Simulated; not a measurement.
# CuH2: from a guess to a relaxed structure, part 2 of 2

The task: take a trial cell of CuH2 to zero force and stress.

DFT PBE, scalar-relativistic, plane waves, PAW.

## Step 4: Coarse relaxation, continued

The end of the coarse run is made exact in the group found at a tolerance of 0.06 Å and reduced to its primitive cell.

input.yaml

```yaml
crystal:
  lattice:
    - [2.5337387974, 0.0, 0.0]
    - [-1.2668693987, 2.1942821651, 0.0]
    - [0.0, 0.0, 5.3468702817]
  atoms:
    - { symbol: Cu, position: [0.0, 0.0, 0.0] }
    - { symbol: H, position: [0.3333333333, 0.6666666667, 0.1913592681] }
    - { symbol: H, position: [0.3333333333, 0.6666666667, 0.8086407319] }
basis:
  ecutwfc: 420
kpoints:
  mp_grid: { grid: [9, 9, 4] }
hamiltonian:
  xc: pbe
scf:
  occupations: { method: gaussian, width: 0.1 }
  lower_state_search: "off"
output:
  forces: true
  stress: true
  eigenvalues: true
relax:
  adjacent_minimum: "off"
  f_tol: 0.04
  max_steps: 70
  cell: { stress_tol: 0.4 }
```

On the command line:

```sh
dft run input.yaml --threads 1 --pin off --max-ram 2048MiB --backend cpu --events-out ev --progress --plain --runs-dir out
```

Output, shortened:

```text
[...]
relax step   6: F+E_penalty+E_count = -6655.83847743 eV  Δ(F+E_penalty+E_count) = +2.635e-3 eV  max|allowed force component| = 2.014e-3 eV/Å  Δτ_max = 0.0000 Å  P = -0.289 GPa  Ω = 26.984 Å³  stress off target by 3.48e-1 GPa  SCF on the basis re-selected at this cell (its energy is not [...]
SCF converged after 6 iterations
Free energy (F): -6655.838477 eV
[...]
E sigma→0 (E₀):  -6655.837483 eV
Entropy (-TS):   -0.001989 eV (-0.663 meV/atom)
Fermi energy:    6.736219 eV
[...]
--- Forces (eV/Å), atoms counted from 1 ---
  atom   1  Cu     0.00000000     0.00000000     0.00000000
  atom   2  H     -0.00000000    -0.00000000    -0.00201378
  atom   3  H      0.00000000    -0.00000000     0.00201378
[...]
--- Stress (GPa, compression-positive) ---
       -0.347591       0.000000       0.000000
        0.000000      -0.347591       0.000000
        0.000000       0.000000      -0.171036
  P = ⅓ Tr σ = -0.2887 GPa (-2.887 kbar)
--- Band table (eV; the first three rows and the last of 36) ---
  k-point 0: bands = ["-106.8967", "-64.3077", "-64.1952", "-64.1952", "-4.0610", "1.4312", "2.1839", "2.7929", "2.7929", "3.6033", "3.6033", "10.0637", "20.0766", "24.5326", "26.6938"]
[...]
--- Relaxed structure (5 steps of the walk, 5 accepted, 1 SCFs on fresh bases) ---
  F+E_penalty+E_count = -6655.83847743 eV   max|allowed force component| = 2.014e-3 eV/Å   (the final SCF, on the basis selected at the relaxed cell)
  cell:  # Å, volume = 26.9836 Å³
    - [2.539165203801936, 2.0163270475355987e-32, 0.0]
    - [-1.269582601900968, 2.198981570897968, 0.0]
    - [0.0, 0.0, 4.832675473858384]
  atoms:
    - { symbol: Cu, position: [0.0, -2.8783559898885975e-17, -4.866557587662097e-19] }
    - { symbol: H, position: [0.3333333333333333, 0.6666666666666666, 0.21148302413645295] }
    - { symbol: H, position: [0.3333333333333333, 0.6666666666666666, 0.7885169758635471] }
```

Wall time 9.3 s (1 thread of Arm Neoverse V2, shared host); peak memory 0.3 GiB.

## Step 5: Relaxation on the finer mesh

The end of the coarse run is made exact in the group found at a tolerance of 0.06 Å and reduced to its primitive cell.

input.yaml

```yaml
crystal:
  lattice:
    - [2.5391652038, 0.0, 0.0]
    - [-1.2695826019, 2.1989815709, 0.0]
    - [0.0, 0.0, 4.8326754739]
  atoms:
    - { symbol: Cu, position: [0.0, 0.0, 0.0] }
    - { symbol: H, position: [0.3333333333, 0.6666666667, 0.2114830241] }
    - { symbol: H, position: [0.3333333333, 0.6666666667, 0.7885169759] }
basis:
  ecutwfc: 420
kpoints:
  mp_grid: { grid: [21, 21, 10] }
hamiltonian:
  xc: pbe
scf:
  occupations: { method: gaussian, width: 0.1 }
output:
  forces: true
  stress: true
  eigenvalues: true
  write_density: true
  write_potential: true
  elf: true
  volumetric_format: npy
relax:
  adjacent_minimum: "off"
  f_tol: 0.01
  max_steps: 80
  cell: { stress_tol: 0.05 }
```

On the command line:

```sh
dft run input.yaml --threads 1 --pin off --max-ram 2048MiB --backend cpu --events-out ev --progress --plain --runs-dir out
```

Output, shortened:

```text
Warning: RAYON_NUM_THREADS=1 ignored (pool sized by the plan → 1); use --threads N
[...]
Pseudopotentials: kind: paw
Pseudopotential: Cu, paw, valence charge 19, recommended cutoff 420 eV (normal), Cu.paw
Pseudopotential: H, paw, valence charge 1, recommended cutoff 420 eV (normal), H.paw
Functional definition: PBE
[...]
Crystal: 3 atoms, lattice volume = 26.984 Å³
Basis set: ecut = 420 eV, 527 PW (Γ), exchange–correlation on 36×36×72 points (8 copies of the dense FFT grid, shifted against one another)
Bands: 15, of which v1, the nominal top of the filled ones, is band 11 counted from 1 (10 counted from 0)
Symmetry: 12 space group operations
Space group: P-6m2 (ITA 187), of the structure as read, at distance tolerance 3.0e-5 Å
k-points: 288 of 4410 (time reversal used)
[...]
        0.000000       0.000000      -0.003103
  P = ⅓ Tr σ = 0.0073 GPa (0.073 kbar)
--- Band table (eV; the first three rows and the last of 288) ---
  k-point 0: bands = ["-106.8551", "-64.2662", "-64.1529", "-64.1529", "-4.0387", "1.4610", "2.2165", "2.8325", "2.8325", "3.6480", "3.6480", "10.1070", "20.1609", "24.6275", "26.7841"]
[...]
--- Relaxed structure (3 steps of the walk, 3 accepted, 1 SCFs on fresh bases) ---
  F+E_penalty+E_count = -6655.83902339 eV   max|allowed force component| = 1.749e-3 eV/Å   (the final SCF, on the basis selected at the relaxed cell)
  cell:  # Å, volume = 26.8756 Å³
    - [2.535809304699327, -3.725796452263591e-19, -7.010782693552739e-33]
    - [-1.2679046523496635, 2.1960752770225707, -2.5661245662525946e-33]
    - [-1.3343297838691945e-32, -1.3343297838691945e-32, 4.82607016656224]
  atoms:
    - { symbol: Cu, position: [1.2702913518589852e-82, -2.8783559898885975e-17, -7.121675809319849e-66] }
    - { symbol: H, position: [0.3333333333333333, 0.6666666666666666, 0.21175427758170356] }
    - { symbol: H, position: [0.3333333333333333, 0.6666666666666666, 0.7882457224182965] }
```

Run time: 42 s. Hardware: 1 thread of Arm Neoverse V2, shared host; peak memory 0.43 GiB.

Step by step:

```
step  energy from step 1 (eV/cell)  largest force component (eV/Å)  pressure (GPa)  volume (Å³)
   1                        0.0000                          0.0059           -0.29        26.98
   2                       -0.0001                          0.0043           -0.13        26.93
   3                       -0.0002                          0.0018            0.01        26.88
   4                       -0.0001                          0.0017            0.01        26.88
```

Step 1 is the start. Step 4 repeats the geometry before it on a plane-wave basis chosen anew for that cell, so its energy need not be comparable with the rows above.

|  | before | after | change |
| --- | --- | --- | --- |
| a (Å) | 2.539 | 2.536 | -0.1 % |
| b (Å) | 2.539 | 2.536 | -0.1 % |
| c (Å) | 4.833 | 4.826 | -0.1 % |
| volume (Å³/atom) | 8.99 | 8.96 | -0.4 % |
| shortest distance (Å) | 1.787 | 1.785 | -0.1 % |
| space group (0.01 Å) | P-6m2 | P-6m2 | same |

The run keeps the 12 symmetry operations of the start, so it could not have lowered the symmetry.

Density in a lattice plane of the grid's cell (edges 2.54 and 4.83 Å, at 0.667 of the third edge), which holds H.

Values in e/Å³, 12 rows by 6 columns:
```
0.56 0.41 0.45 0.40 0.53 0.89
0.30 0.57 1.09 0.58 0.30 0.27
0.17 0.46 1.03 0.47 0.17 0.12
0.07 0.15 0.23 0.15 0.07 0.05
0.03 0.04 0.05 0.04 0.03 0.02
0.02 0.02 0.02 0.02 0.02 0.01
0.03 0.04 0.05 0.04 0.03 0.02
0.07 0.15 0.23 0.15 0.07 0.05
0.17 0.46 1.03 0.47 0.17 0.12
0.30 0.57 1.09 0.58 0.30 0.27
0.56 0.41 0.45 0.40 0.53 0.89
0.93 0.36 0.31 0.35 0.84 1.81
```
Columns run along the first of these edges and rows up along the second, over one cell in 6 and 12 even steps from the bottom left corner. Atoms in the plane (fractional): H at (0.33, 0.21), H at (0.33, 0.79).

ELF in the same plane.

Ten even steps from ' ' (0.01) to '@' (1.00):
```
....::--==--::..........
..::==**##**==::........
::==##@@@@@@##==::......
--**@@@@@@@@@@**--::..::
==##@@@@@@@@@@##==::..::
--##@@@@@@@@@@##==::....
::++%%@@@@@@%%++::..  ..
..::==++++++==::..      
                        
                        
                        
..::==++++++==::..      
::++%%@@@@@@%%++::..  ..
--##@@@@@@@@@@##==::....
==##@@@@@@@@@@##==::..::
--**@@@@@@@@@@**--::..::
::==##@@@@@@##==::......
..::==**##**==::........
....::--==--::..........
......::::::........::..
```
Columns run along the first of these edges and rows up along the second, over one cell in 12 and 20 even steps from the bottom left corner. Atoms in the plane (fractional): H at (0.33, 0.21), H at (0.33, 0.79).

Both are smooth fields of the valence electrons: close to the nuclei they are not physical.

Maxima of ELF outside the ion cores: 1.00 at H.

## Step 6: The same system, input altered

input.yaml

```yaml
crystal:
  lattice:
    - [2.5358093047, 0.0, 0.0]
    - [-1.2679046523, 2.196075277, 0.0]
    - [0.0, 0.0, 4.8260701666]
  atoms:
    - { symbol: Cu, position: [0.0, 0.0, 0.0] }
    - { symbol: H, position: [0.3333333333, 0.6666666667, 0.2117542776] }
    - { symbol: H, position: [0.3333333333, 0.6666666667, 0.7882457224] }
basis:
  ecutwfc: 420
kpoints:
  mp_grid: { grid: [21, 21, 10] }
hamiltonian:
  xc: pbe
scf:
  occupations: { method: gaussian, width: 0.1 }
  convergence: { dr2_threshold: 1.0e-16 }
  max_iter: 80
output:
  forces: true
  eigenvalues: true
  stress: true
```

On the command line:

```sh
dft run input.yaml --threads 1 --pin off --max-ram 2048MiB --backend cpu --events-out ev --progress --plain --runs-dir out
```

Output, shortened:

```text
Warning: RAYON_NUM_THREADS=1 ignored (pool sized by the plan → 1); use --threads N
[...]
Pseudopotentials: kind: paw
Pseudopotential: Cu, paw, valence charge 19, recommended cutoff 420 eV (normal), Cu.paw
Pseudopotential: H, paw, valence charge 1, recommended cutoff 420 eV (normal), H.paw
Functional definition: PBE
[...]
Crystal: 3 atoms, lattice volume = 26.876 Å³
Basis set: ecut = 420 eV, 527 PW (Γ), exchange–correlation on 36×36×72 points (8 copies of the dense FFT grid, shifted against one another)
Bands: 15, of which v1, the nominal top of the filled ones, is band 11 counted from 1 (10 counted from 0)
Symmetry: 12 space group operations
Space group: P-6m2 (ITA 187), of the structure as read, at distance tolerance 3.0e-5 Å
k-points: 288 of 4410 (time reversal used)
[...]
SCF iter   1: F=—  HF=-6655.840000 eV  |F-HF|=—  |Δ(HF+E_count)|=         —  Δρ=5.50e-3  dr2=6.21e-3  ethr=1.77e-3  ⟨swp⟩=4.6  Hψ=19675  notcnv=0
[...]
SCF iter  11: F=-6655.839023 eV  HF=-6655.839023 eV  |F-HF|=9.09e-13  |Δ(HF+E_count)|=    0.00e0  Δρ=4.83e-10  dr2=3.40e-17  ethr=1.00e-12  ⟨swp⟩=4.5  Hψ=12656  notcnv=0
[...]
SCF converged after 11 iterations
Free energy (F): -6655.839023 eV
[...]
E sigma→0 (E₀):  -6655.838028 eV
Entropy (-TS):   -0.001991 eV (-0.664 meV/atom)
Fermi energy:    6.693078 eV
[...]
--- Forces (eV/Å), atoms counted from 1 ---
  atom   1  Cu    -0.00000000     0.00000000     0.00000000
  atom   2  H      0.00000000    -0.00000000     0.00174875
  atom   3  H      0.00000000    -0.00000000    -0.00174875
[...]
--- Stress (GPa, compression-positive) ---
        0.012522       0.000000       0.000000
        0.000000       0.012522       0.000000
        0.000000       0.000000      -0.003101
  P = ⅓ Tr σ = 0.0073 GPa (0.073 kbar)
--- Band table (eV; the first three rows and the last of 288) ---
  k-point 0: bands = ["-106.8551", "-64.2662", "-64.1529", "-64.1529", "-4.0387", "1.4610", "2.2165", "2.8325", "2.8325", "3.6480", "3.6480", "10.1070", "20.1609", "24.6275", "26.7841"]
[...]
```

Run time: 9.5 s. Hardware: 1 thread of Arm Neoverse V2, shared host; peak memory 0.39 GiB.

## Step 7: Checking the result

This run ends as converged. Convergence says nothing about whether the input makes sense.

Look at the input: scf.convergence.dr2_threshold is 1.0e-16. What could go wrong: threshold needlessly tight. Here it did no harm, as the sound run's energy shows (within 1 meV an atom).

The way back: delete scf.convergence.dr2_threshold (the default then holds).

| run | ending | energy change | pressure (GPa) | gap (eV) | force (eV/Å) | cycles | time |
| --- | --- | --- | --- | --- | --- | --- | --- |
| step 5 | converged | 0 | 0.0 | 0.00 | 0.00 | - | 42 s |
| altered | converged | 0.0 meV/atom | 0.0 | 0.00 | 0.00 | 11 | 9.5 s |

The changed convergence setting doesn't alter the result here (within 0.5 meV/atom).

## Step 8: Results

This closing draws on all 2 parts. Changes of volume or cell count from the first structure of part 1.

```
                                                              quantity                                                                       value
                                symmetry at the end (tolerance 0.05 Å)                                                 space group P-6m2 (No. 187)
                                                     conventional cell  a = 2.536 Å, b = 2.536 Å, c = 4.826 Å, α = 90.00°, β = 90.00°, γ = 120.00°
                                                                volume                                                                8.96 Å³/atom
energy over the elements (uncorrected; H, N, O, F and Cl as molecules)                                                               +0.36 eV/atom
                                                       gap on the mesh                                                                none (metal)
```

**Reading.** The space group P-6m2 (No. 187) is kept, and the volume per atom shrinks by 39.2 % from the first guess. The formation energy is positive, so the separate elements lie lower. No finished test with a distortion of lower symmetry is shown, so the end may be a saddle point.
